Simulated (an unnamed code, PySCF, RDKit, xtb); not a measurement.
# Si2NH4Br: a search for the lowest isomer, part 2 of 2

Given the formula Si2NH4Br and nothing else, which arrangement of the atoms is the most stable in the gas at 400 K, and what are its properties?

xtb, the unnamed code and PySCF; isolated molecules.

**12. Putting it together**

Energies in kcal/mol from c061; G adds the thermal terms to the CCSD(T)/def2-SVP + MP2/def2-TZVPP - MP2/def2-SVP energy. The columns left of the relaxed level are at the tight-binding geometries.

```csv
label,SMILES,spin,GFN2-xTB,HF/STO-3G,r2SCAN-D4/def2-SVP,PBE0-D3(BJ)/def2-SVP,HF/def2-SVP,MP2/def2-SVP,CCSD(T)/def2-SVP + MP2/def2-TZVPP - MP2/def2-SVP,G,share at equilibrium,T1
c061,[SiH3]N[Si]Br,singlet,0.0,0.0,0.0,0.0,0.0,0.0,0.0,0.0,100.0 %,0.012
c304a,[SiH]N[SiH2]Br,singlet,8.2,18.0,14.2,11.0,9.5,10.6,10.2,9.7,< 0.1 %,0.012
c181a,[SiH2]=N[SiH2]Br,singlet,-17.4,54.9,17.1,19.3,19.2,15.4,15.4,13.4,< 0.1 %,0.014
```

Lowest found: c061, `[SiH3]N[Si]Br`, a singlet of point group Cs. Bond lengths: N2–Si3 1.762 Å, Br1–Si4 2.287 Å, N2–Si4 1.730 Å, N2–H5 1.021 Å, Si3–H6 1.493 Å, Si3–H7 1.493 Å, Si3–H8 1.491 Å. Angles: Si3–N2–Si4 125.3°, Br1–Si4–N2 98.6°, N2–Si3–H6 110.9°, N2–Si3–H7 110.9°, N2–Si3–H8 106.3°, Si3–N2–H5 116.5°, Si4–N2–H5 118.2°, H6–Si3–H7 108.6°, H6–Si3–H8 110.1°, H7–Si3–H8 110.1°.

```xyz
8

Br   -0.9555    0.6503   -2.5715
N    -0.6039   -0.7494    0.1355
Si   -0.1878   -1.5029    1.6735
Si    0.5102    0.0445   -0.9231
H    -1.5857   -0.7921   -0.1420
H    -0.5152   -2.9593    1.6584
H    -0.9293   -0.8606    2.7987
H     1.2799   -1.3091    1.8498
```

**13. Density, orbitals and dipole (PBE0/def2-TZVPD)**

File input.yaml:

```yaml
basis:
  gaussian: {orbitals: def2-TZVPD}
crystal:
  periodic: [false, false, false]
  atoms:
    - {symbol: Br, position_ang: [-0.955497, 0.650319, -2.571473]}
    - {symbol: N, position_ang: [-0.603851, -0.749428, 0.135490]}
    - {symbol: Si, position_ang: [-0.187837, -1.502920, 1.673495]}
    - {symbol: Si, position_ang: [0.510242, 0.044541, -0.923052]}
    - {symbol: H, position_ang: [-1.585711, -0.792129, -0.142004]}
    - {symbol: H, position_ang: [-0.515177, -2.959335, 1.658449]}
    - {symbol: H, position_ang: [-0.929320, -0.860587, 2.798710]}
    - {symbol: H, position_ang: [1.279871, -1.309060, 1.849756]}
magnetization: {spin_polarized: false}
hamiltonian: {xc: pbe0}
output: {forces: true, orbitals: {seedname: orbitals}}
```

On the command line:

```
dft run input.yaml --threads 2 --pin off --max-ram 4350MiB --events-out events.jsonl --progress --plain --runs-dir runs
```

What it wrote (excerpt; [...] marks lines left out):

```text
Warning: RAYON_NUM_THREADS=2 ignored (pool sized by the plan → 2); use --threads N
Functional definition: PBE0
  name "PBE0"
[...]
1447 factors; their error is unknown
[...]
mean field -87343.18364220 eV, -3209.8027955147 hartree, gradient 5.1e-5 eV, S^2 0.000000; 0 other end points of the search recorded, 0 dependent functions left out
[...]
reference -87343.18368536 eV, -3209.8027971007 hartree; 37, 37 occupied and 179, 179 virtual orbitals, 1447 factors
[...]
Atom 3 at     0.510242     0.044541    -0.923052 Å, force    -0.335953    -0.188832     0.225923 eV/Å
Atom 4 at    -1.585711    -0.792129    -0.142004 Å, force     0.292670     0.017400     0.073859 eV/Å
Atom 5 at    -0.515177    -2.959335     1.658449 Å, force     0.025570     0.140475    -0.012091 eV/Å
Atom 6 at    -0.929320    -0.860587     2.798710 Å, force     0.063584    -0.052553    -0.117060 eV/Å
Atom 7 at     1.279871    -1.309060     1.849756 Å, force    -0.133473    -0.012475    -0.025664 eV/Å
Dipole moment:    -0.077435    -0.222980     0.382733 e Å
```

Wall time 23 s (2 threads of Intel Xeon at 2.50GHz (Skylake/Cascade Lake), shared host); peak memory 0.7 GiB.

**14. Frequencies after a tight-binding relaxation (GFN2-xTB)**

File start.xyz:

```xyz
8
c061
Br    -0.955497     0.650319    -2.571473
N     -0.603851    -0.749428     0.135490
Si    -0.187837    -1.502920     1.673495
Si     0.510242     0.044541    -0.923052
H     -1.585711    -0.792129    -0.142004
H     -0.515177    -2.959335     1.658449
H     -0.929320    -0.860587     2.798710
H      1.279871    -1.309060     1.849756
```

On the command line:

```
xtb start.xyz --gfn 2 --ohess tight
```

What it wrote (excerpt; [...] marks lines left out):

```text
[...]
         ::                     SUMMARY                     ::
         :::::::::::::::::::::::::::::::::::::::::::::::::::::
         :: total energy             -12.560824575047 Eh    ::
         :: gradient norm              0.000155404942 Eh/a0 ::
         :: HOMO-LUMO gap              2.972932874288 eV    ::
         ::.................................................::
         :: SCC energy               -12.642215009368 Eh    ::
         :: -> isotropic ES            0.037216794112 Eh    ::
         :: -> anisotropic ES         -0.000365581431 Eh    ::
         :: -> anisotropic XC         -0.009300267352 Eh    ::
         :: -> dispersion             -0.006385845893 Eh    ::
         :: repulsion energy           0.081390434321 Eh    ::
         :: add. restraining           0.000000000000 Eh    ::
         :: total charge              -0.000000000000 e     ::
         :::::::::::::::::::::::::::::::::::::::::::::::::::::
[...]
          | TOTAL ENERGY              -12.560824575047 Eh   |
          | TOTAL ENTHALPY            -12.512022126835 Eh   |
          | TOTAL FREE ENERGY         -12.553055529212 Eh   |
          | GRADIENT NORM               0.000155252926 Eh/α |
[...]
```

**15. Electronic excitations (TD-PBE0/def2-SVPD)**

An in-house driver calls PySCF's response routines at TD-PBE0/def2-SVPD; it has no typed input.

What it wrote:

```text
coarse grid: 35168 points
cycle   1  E = -3209.1900185098  dE = -9.950e-01  |g| = 4.000e-01  |ddm| = 3.409e+00
cycle   2  E = -3209.1324252621  dE =  5.759e-02  |g| = 6.245e-01  |ddm| = 1.120e+00
cycle   3  E = -3209.2281846274  dE = -9.576e-02  |g| = 7.958e-02  |ddm| = 6.584e-01
cycle   4  E = -3209.2297965965  dE = -1.612e-03  |g| = 3.229e-02  |ddm| = 1.435e-01
cycle   5  E = -3209.2300993950  dE = -3.028e-04  |g| = 6.434e-03  |ddm| = 4.825e-02
cycle   6  E = -3209.2301065922  dE = -7.197e-06  |g| = 1.052e-03  |ddm| = 9.924e-03
final grid: 69408 points
cycle   7  E = -3209.2300697569  dE = -5.512e-08  |g| = 1.027e-03  |ddm| = 3.825e-03
cycle   8  E = -3209.2300696206  dE =  1.362e-07  |g| = 1.259e-03  |ddm| = 3.023e-03
cycle   9  E = -3209.2300700882  dE = -4.676e-07  |g| = 2.086e-04  |ddm| = 1.660e-03
cycle  10  E = -3209.2300700995  dE = -1.124e-08  |g| = 4.021e-05  |ddm| = 2.546e-04
cycle  11  E = -3209.2300700999  dE = -4.093e-10  |g| = 5.313e-06  |ddm| = 4.479e-05
converged SCF energy = -3209.2300700999

Static polarisability (au): isotropic 90.251, principal 69.762 81.095 119.896

Singlet excitations
state   eV       nm        f      main configurations
  1   4.1940    295.6   0.02743   H->L 0.98
  2   5.1999    238.4   0.00662   H-2->L 0.98
  3   5.2298    237.1   0.03742   H-1->L 0.87, H->L+1 0.10
  4   6.0133    206.2   0.35697   H->L+1 0.84, H-1->L 0.09
  5   6.1167    202.7   0.00951   H-3->L 0.75, H->L+2 0.22
  6   6.4744    191.5   0.00198   H-1->L+1 0.96
  7   6.5456    189.4   0.16466   H->L+2 0.72, H-3->L 0.20
  8   6.8410    181.2   0.00289   H-4->L 0.91

Triplet excitations (Tamm-Dancoff, eV): 2.6511 4.4200 4.5361
```

The roots found:

```
excited state  energy (eV)  strength
            1        4.194    0.0274
            2        5.200    0.0066
            3        5.230    0.0374
            4        6.013    0.3570
            5        6.117    0.0095
            6        6.474    0.0020
            7        6.546    0.1647
            8        6.841    0.0029
```

**16. NMR shieldings (GIAO PBE0/pcSseg-1)**

An in-house driver calls PySCF's response routines at GIAO PBE0/pcSseg-1; it has no typed input.

What it wrote:

```text
coarse grid: 35168 points
cycle   1  E = -3209.4072083703  dE = -1.119e+00  |g| = 7.678e-01  |ddm| = 2.688e+00
cycle   2  E = -3209.3508651391  dE =  5.634e-02  |g| = 6.989e-01  |ddm| = 7.852e-01
cycle   3  E = -3209.4301267417  dE = -7.926e-02  |g| = 3.256e-01  |ddm| = 6.746e-01
cycle   4  E = -3209.4533890399  dE = -2.326e-02  |g| = 3.222e-02  |ddm| = 2.339e-01
cycle   5  E = -3209.4535861624  dE = -1.971e-04  |g| = 1.833e-02  |ddm| = 6.245e-02
cycle   6  E = -3209.4536803045  dE = -9.414e-05  |g| = 2.855e-03  |ddm| = 2.354e-02
cycle   7  E = -3209.4536813508  dE = -1.046e-06  |g| = 6.459e-04  |ddm| = 3.287e-03
final grid: 69408 points
cycle   8  E = -3209.4536720048  dE = -3.255e-08  |g| = 6.814e-04  |ddm| = 1.553e-03
cycle   9  E = -3209.4536719777  dE =  2.704e-08  |g| = 8.185e-04  |ddm| = 1.426e-03
cycle  10  E = -3209.4536720746  dE = -9.684e-08  |g| = 1.421e-04  |ddm| = 7.459e-04
cycle  11  E = -3209.4536720790  dE = -4.395e-09  |g| = 2.058e-05  |ddm| = 1.097e-04
cycle  12  E = -3209.4536720791  dE = -9.049e-11  |g| = 3.328e-06  |ddm| = 1.864e-05
converged SCF energy = -3209.4536720791

GIAO shielding tensors (ppm)
atom      isotropic    diamagn.    paramagn.     s11        s22        s33       span
  0 Br    1897.352    3126.853   -1229.501    920.853   2073.445   2697.759   1776.906
  1 N      100.708     326.649    -225.940    -79.535    185.826    195.833    275.368
  2 Si     407.561     877.901    -470.340    366.535    399.343    456.804     90.269
  3 Si     115.457     876.384    -760.927   -218.747    275.014    290.103    508.850
  4 H       25.688      31.994      -6.306     20.123     24.899     32.042     11.918
  5 H       26.465      27.067      -0.602     22.900     24.792     31.703      8.803
  6 H       26.465      27.583      -1.119     22.900     24.791     31.702      8.802
  7 H       26.366      27.888      -1.522     23.573     25.671     29.853      6.280
```

Isotropic shieldings, averaged over atoms that the bond graph makes equivalent (absolute, not shifts; non-relativistic, which misses 10 ppm and more beside bromine and heavier atoms):

```
     atoms  shielding (ppm)
       Br1           1897.4
        N2            100.7
       Si3            407.6
       Si4            115.5
        H5            25.69
H6, H7, H8            26.43
```

**17. The cation at the same geometry (PBE0/def2-TZVPD)**

File input.yaml:

```yaml
crystal:
  periodic: [false, false, false]
  atoms:
    - {symbol: Br, position_ang: [-0.955497, 0.650319, -2.571473]}
    - {symbol: "N", position_ang: [-0.603851, -0.749428, 0.135490]}
    - {symbol: Si, position_ang: [-0.187837, -1.502920, 1.673495]}
    - {symbol: Si, position_ang: [0.510242, 0.044541, -0.923052]}
    - {symbol: H, position_ang: [-1.585711, -0.792129, -0.142004]}
    - {symbol: H, position_ang: [-0.515177, -2.959335, 1.658449]}
    - {symbol: H, position_ang: [-0.929320, -0.860587, 2.798710]}
    - {symbol: H, position_ang: [1.279871, -1.309060, 1.849756]}
basis:
  gaussian: {orbitals: def2-TZVPD}
total_charge: 1
magnetization: {spin_polarized: true, initial_magnetization: 1}
hamiltonian: {xc: {name: PBE0}}
```

On the command line:

```
dft run input.yaml --threads 2 --pin off --max-ram 4350MiB --events-out events.jsonl --progress --plain --runs-dir runs
```

What it wrote (excerpt; [...] marks lines left out):

```text
Warning: RAYON_NUM_THREADS=2 ignored (pool sized by the plan → 2); use --threads N
[... 2 set-up lines as earlier in the session ...]
[...]
1447 factors; their error is unknown
[...]
mean field -87334.00380281 eV, -3209.4654426395 hartree, gradient 3.2e-5 eV, S^2 0.760809; 2 other end points of the search recorded, 0 dependent functions left out
reference -87334.00383958 eV, -3209.4654439906 hartree; 37, 36 occupied and 179, 180 virtual orbitals, 1447 factors
Total energy: -87334.00383958 eV, -3209.4654439906 hartree
```

Run time: 45 s. Hardware: 2 threads of Intel Xeon at 2.50GHz (Skylake/Cascade Lake), shared host; peak memory 0.9 GiB.

Difference from the parent: 9.18 eV.

**18. The anion at the same geometry (PBE0/def2-TZVPD)**

File input.yaml:

```yaml
crystal:
  periodic: [false, false, false]
  atoms:
    - {symbol: Br, position_ang: [-0.955497, 0.650319, -2.571473]}
    - {symbol: N, position_ang: [-0.603851, -0.749428, 0.135490]}
    - {symbol: Si, position_ang: [-0.187837, -1.502920, 1.673495]}
    - {symbol: Si, position_ang: [0.510242, 0.044541, -0.923052]}
    - {symbol: H, position_ang: [-1.585711, -0.792129, -0.142004]}
    - {symbol: H, position_ang: [-0.515177, -2.959335, 1.658449]}
    - {symbol: H, position_ang: [-0.929320, -0.860587, 2.798710]}
    - {symbol: H, position_ang: [1.279871, -1.309060, 1.849756]}
basis:
  gaussian:
    orbitals: def2-TZVPD
total_charge: -1
magnetization:
  spin_polarized: true
  initial_magnetization: 1
hamiltonian:
  xc: pbe0
scf:
  lower_state_search: "off"
```

On the command line:

```
dft run input.yaml --threads 2 --pin off --max-ram 4350MiB --events-out events.jsonl --progress --plain --runs-dir runs
```

What it wrote (excerpt; [...] marks lines left out):

```text
Warning: RAYON_NUM_THREADS=2 ignored (pool sized by the plan → 2); use --threads N
[... 2 set-up lines as earlier in the session ...]
[...]
1447 factors; their error is unknown
[...]
mean field -87343.53937882 eV, -3209.8158685942 hartree, gradient 9.7e-6 eV, S^2 0.760122; 0 other end points of the search recorded, 0 dependent functions left out
reference -87343.53942410 eV, -3209.8158702583 hartree; 38, 37 occupied and 178, 179 virtual orbitals, 1447 factors
Total energy: -87343.53942410 eV, -3209.8158702583 hartree
Checks for a lower state left out: stability, starts, cluster_reference, orbital_swaps, neighbouring_geometries, increment
```

Run time: 20 s. Hardware: 2 threads of Intel Xeon at 2.50GHz (Skylake/Cascade Lake), shared host; peak memory 0.79 GiB.

Parent less the species with the added electron: 0.36 eV.

**19. The triplet at the same geometry (PBE0/def2-TZVPD)**

File input.yaml:

```yaml
basis:
  gaussian:
    orbitals: def2-TZVPD
crystal:
  periodic: [false, false, false]
  atoms:
    - {symbol: Br, position_ang: [-0.955497, 0.650319, -2.571473]}
    - {symbol: "N", position_ang: [-0.603851, -0.749428, 0.135490]}
    - {symbol: Si, position_ang: [-0.187837, -1.502920, 1.673495]}
    - {symbol: Si, position_ang: [0.510242, 0.044541, -0.923052]}
    - {symbol: H, position_ang: [-1.585711, -0.792129, -0.142004]}
    - {symbol: H, position_ang: [-0.515177, -2.959335, 1.658449]}
    - {symbol: H, position_ang: [-0.929320, -0.860587, 2.798710]}
    - {symbol: H, position_ang: [1.279871, -1.309060, 1.849756]}
magnetization:
  spin_polarized: true
  initial_magnetization: 2
hamiltonian:
  xc: pbe0
```

On the command line:

```
dft run input.yaml --threads 2 --pin off --max-ram 4350MiB --events-out events.jsonl --progress --plain --runs-dir runs
```

What it wrote (excerpt; [...] marks lines left out):

```text
Warning: RAYON_NUM_THREADS=2 ignored (pool sized by the plan → 2); use --threads N
[... 2 set-up lines as earlier in the session ...]
[...]
1447 factors; their error is unknown
[...]
mean field -87340.52066032 eV, -3209.7049327355 hartree, gradient 3.9e-5 eV, S^2 2.003777; 0 other end points of the search recorded, 0 dependent functions left out
reference -87340.52070211 eV, -3209.7049342713 hartree; 38, 36 occupied and 178, 180 virtual orbitals, 1447 factors
Total energy: -87340.52070211 eV, -3209.7049342713 hartree
```

It took 30 s on 2 threads of Intel Xeon at 2.50GHz (Skylake/Cascade Lake), shared host; peak memory 0.9 GiB.

It lies 2.66 eV above the singlet.

**20. Outcome**

What follows sums up all 2 parts.

| quantity | value |
| --- | --- |
| lowest structure found | [SiH3]N[Si]Br, singlet, Cs |
| next finalist | [SiH]N[SiH2]Br, singlet, 9.7 kcal/mol higher in G |
| share at equilibrium, among the finalists | 100.0 % |
| funnel | 52 starts, 43 minima at GFN2-xTB, 10 screening runs, 6 relaxed, 3 ranked |
| harmonic wavenumbers, lowest and highest (PBE0-D3(BJ)/def2-SVP) | 97 and 3564 cm⁻¹ |
| rotational constants, same geometry | 0.4122, 0.0293, 0.02762 cm⁻¹ |
| dipole moment (PBE0/def2-TZVPD) | 2.16 D |
| HOMO energy (PBE0/def2-TZVPD) | -7.24 eV |
| LUMO energy (PBE0/def2-TZVPD) | -2.01 eV |
| HOMO–LUMO gap (PBE0/def2-TZVPD) | 5.22 eV |
| lowest excitation (TD-PBE0/def2-SVPD) | 4.19 eV (f = 0.027) |
| strongest of the states computed, same level | 6.01 eV (f = 0.357) |
| lowest triplet excitation, same level, Tamm-Dancoff | 2.65 eV |
| vertical ionisation energy | 9.18 eV |
| vertical electron affinity | 0.36 eV |
| vertical triplet less singlet | +2.66 eV |

**Reading.** The lowest structure found is `[SiH3]N[Si]Br`. The margin of 9.7 kcal/mol over the next finalist is beyond the usual error of the last level; it says nothing of structures that weren't ranked. HF/STO-3G, r2SCAN-D4/def2-SVP, PBE0-D3(BJ)/def2-SVP, HF/def2-SVP and MP2/def2-SVP already put its bonding pattern lowest among the structures in one piece; GFN2-xTB favours the singlet [SiH2]=N[SiH2]Br. 4 minima inside the window were never screened. The search is not exhaustive (a finite list of starts, one conformer a finalist), so a lower isomer can't be ruled out. Patterns outside the rules of the enumeration were met only by chance. The lowest isomer need not be the one that is made and kept in a bottle, which depends on barriers.
